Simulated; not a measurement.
# LuTe (rocksalt): exact exchange against the cheap answer


Method: DFT at several levels, plane waves, PAW.

## (1) The starting structure

It takes space group Fm-3m (No. 225, cubic). The conventional cell has a = 5.961 Å, b = 5.961 Å, c = 5.961 Å, α = 90.00°, β = 90.00°, γ = 90.00°. Around Lu (site symmetry m-3m) lie 6 Te at 2.98 Å. Around Te (site symmetry m-3m) lie 6 Lu at 2.98 Å.

Coordinates:

```
CELL_PARAMETERS angstrom
0.00000 2.98050 2.98050
2.98050 0.00000 2.98050
2.98050 2.98050 0.00000
ATOMIC_POSITIONS crystal
Lu 0.50000 0.50000 0.50000
Te 0.00000 0.00000 0.00000
```

An earlier run on this cell at PBE gave 3.17 GPa at 26.477 Å³/atom (8×8×8 mesh), a metal on this mesh. The cell is compressed at this level.

The cell stays fixed from here on.

Levels to run, all on a 6×6×6 mesh: PBE; ωPBEh; HSE06 form (fraction 0.4); HSE06 + D3(BJ). Hardware: 4 threads of Intel Xeon Platinum 8259CL at 2.50GHz (Skylake/Cascade Lake), shared host.

## (2) PBE

input.yaml

```yaml
crystal:
  lattice:
    - [0.0, 2.9804994433, 2.9804994433]
    - [2.9804994433, 0.0, 2.9804994433]
    - [2.9804994433, 2.9804994433, 0.0]
  atoms:
    - { symbol: Lu, position: [0.5, 0.5, 0.5] }
    - { symbol: Te, position: [0.0, 0.0, 0.0] }
basis:
  ecutwfc: 420
  ecutrho_ratio: 4
kpoints:
  mp_grid: { grid: [6, 6, 6] }
hamiltonian:
  xc: pbe
scf:
  occupations: { method: gaussian, width: 0.05 }
output:
  forces: true
  stress: true
  eigenvalues: true
  populations: true
  hubbard: { sites: [{ species: Lu, l: f }] }
  write_density: true
  write_potential: true
  elf: true
  volumetric_format: npy
```

Run with:

```console
dft run input.yaml --threads 4 --pin off --max-ram 6144MiB --backend cpu --events-out ev --progress --plain --runs-dir out
```

The program printed, shortened:

```text
Warning: RAYON_NUM_THREADS=4 ignored (pool sized by the plan → 4); use --threads N
Lu: projections on atomic orbitals take those of the free atom [Kr 4d10] 4f14 5s2 5p6 5d1 6s2, of charge +0.00 (hamiltonian.pseudopotentials.projection_atoms); the dataset's partial waves leave at most 5.1e-5 of an orbital's norm unspanned inside its sphere
[...]
Pseudopotentials: kind: paw
Pseudopotential: Lu, paw, valence charge 25, recommended cutoff 420 eV (normal), Lu.paw
Pseudopotential: Te, paw, valence charge 16, recommended cutoff 420 eV (normal), Te.paw
Functional definition: PBE
[...]
Crystal: 2 atoms, lattice volume = 52.954 Å³
[...]
--- Stress (GPa, compression-positive) ---
        3.087937       0.000000      -0.000000
        0.000000       3.087937      -0.000000
       -0.000000      -0.000000       3.087937
  P = ⅓ Tr σ = 3.0879 GPa (30.879 kbar)
--- Band table (eV; the first three rows and the last of 16) ---
[... band rows left out ...]
[...]
--- Löwdin populations: 2 sites ---
  site symbol       q [e]
     0     Lu     24.9762
     1     Te     15.9430
  spilling = 0.001972 (of n_electrons = 41.000000)
--- Occupation matrices: 1 shell (Löwdin-built; ε = 2.00e-2, provisional) ---
  Lu0 f_4F: site group Oh (m-3m)
  Lu0 f_4F -      Tr n = 6.9970  λ = 0.999 0.999 0.999 1.000 1.000 1.000 1.000  [7× z3 0.14 (T1u 0.43) T1u(0.43)]
  Tr n, λ and their labels are of the run-group-symmetrised matrices; stabiliser: 96 of 96 elements of G0×{1,Θ} (closed), max defect 5.6e-15 at τ = 4.2e-3
```

Run time: 1.2 s. Hardware: 4 threads of Intel Xeon Platinum 8259CL at 2.50GHz (Skylake/Cascade Lake), shared host; peak memory 0.48 GiB.

This gives: volume 26.477 Å³/atom, pressure 3.09 GPa, metallic.

Axes a, b and c in the maps are those of this run's conventional cell (a, b, c = 5.961, 5.961, 5.961 Å).

Density in a lattice plane of the grid's cell (edges 5.96 and 5.96 Å, at 0.000 of the third edge), which holds Lu and Te.

Ten even steps from '0' (0.09 e/Å³) to '9' (47.47 e/Å³):
```
210000000014541000000001
000000000001110000000000
000000000000000000000000
000000000000000000000000
000000000000000000000000
000000000000000000000000
000000000000000000000000
110000000000000000000001
541000000001210000000014
962000000012321000000026
541000000001210000000014
110000000000000000000001
000000000000000000000000
000000000000000000000000
000000000000000000000000
000000000000000000000000
000000000000000000000000
000000000001110000000000
210000000014541000000001
321000000026962000000012
```
Columns run along the first of these edges and rows up along the second, over one cell in 24 and 20 even steps from the bottom left corner. Atoms in the plane (fractional): Lu at (0.00, 0.50), Lu at (0.50, 0.00), Te at (0.00, 0.00), Te at (0.50, 0.50).

ELF in the same plane.

Ten even steps from ' ' (0.02) to '@' (0.86):
```
    ::++**##==..::##@@@@@@@@@@##::..==##**++::  
::--==++####==....==##@@@@@@##==....==####++==--
++++**####**--..  ..--==++==--..  ..--**####**++
########**==::......................::==**######
======----::::::----==========----::::::----====
............::==**##############**==::..........
++==--..  ..--**####**++++++**####**--..  ..--==
@@@@##==....==####++==--::--==++####==....==##@@
@@@@@@##::..==##**++::      ::++**##==..::##@@@@
@@@@@@%%--..==##**==..  ==  ..==**##==..--%%@@@@
@@@@@@##::..==##**++::      ::++**##==..::##@@@@
@@@@##==....==####++==--::--==++####==....==##@@
++==--..  ..--**####**++++++**####**--..  ..--==
............::==**##############**==::..........
======----::::::----==========----::::::----====
########**==::......................::==**######
++++**####**--..  ..--==++==--..  ..--**####**++
::--==++####==....==##@@@@@@##==....==####++==--
    ::++**##==..::##@@@@@@@@@@##::..==##**++::  
==  ..==**##==..--%%@@@@@@@@@@%%--..==##**==..  
```
Columns run along the first of these edges and rows up along the second, over one cell in 24 and 20 even steps from the bottom left corner. Atoms in the plane (fractional): Lu at (0.00, 0.50), Lu at (0.50, 0.00), Te at (0.00, 0.00), Te at (0.50, 0.50).

Both are smooth fields of the valence electrons: close to the nuclei they are not physical.

The highest ELF values outside the cores: 0.66 beside Te, off the lines to its neighbours, 1.3 Å from Te; 0.64 on the Te–Lu line, 1.3 Å from Te.

(Continued in part 2 of 4.)
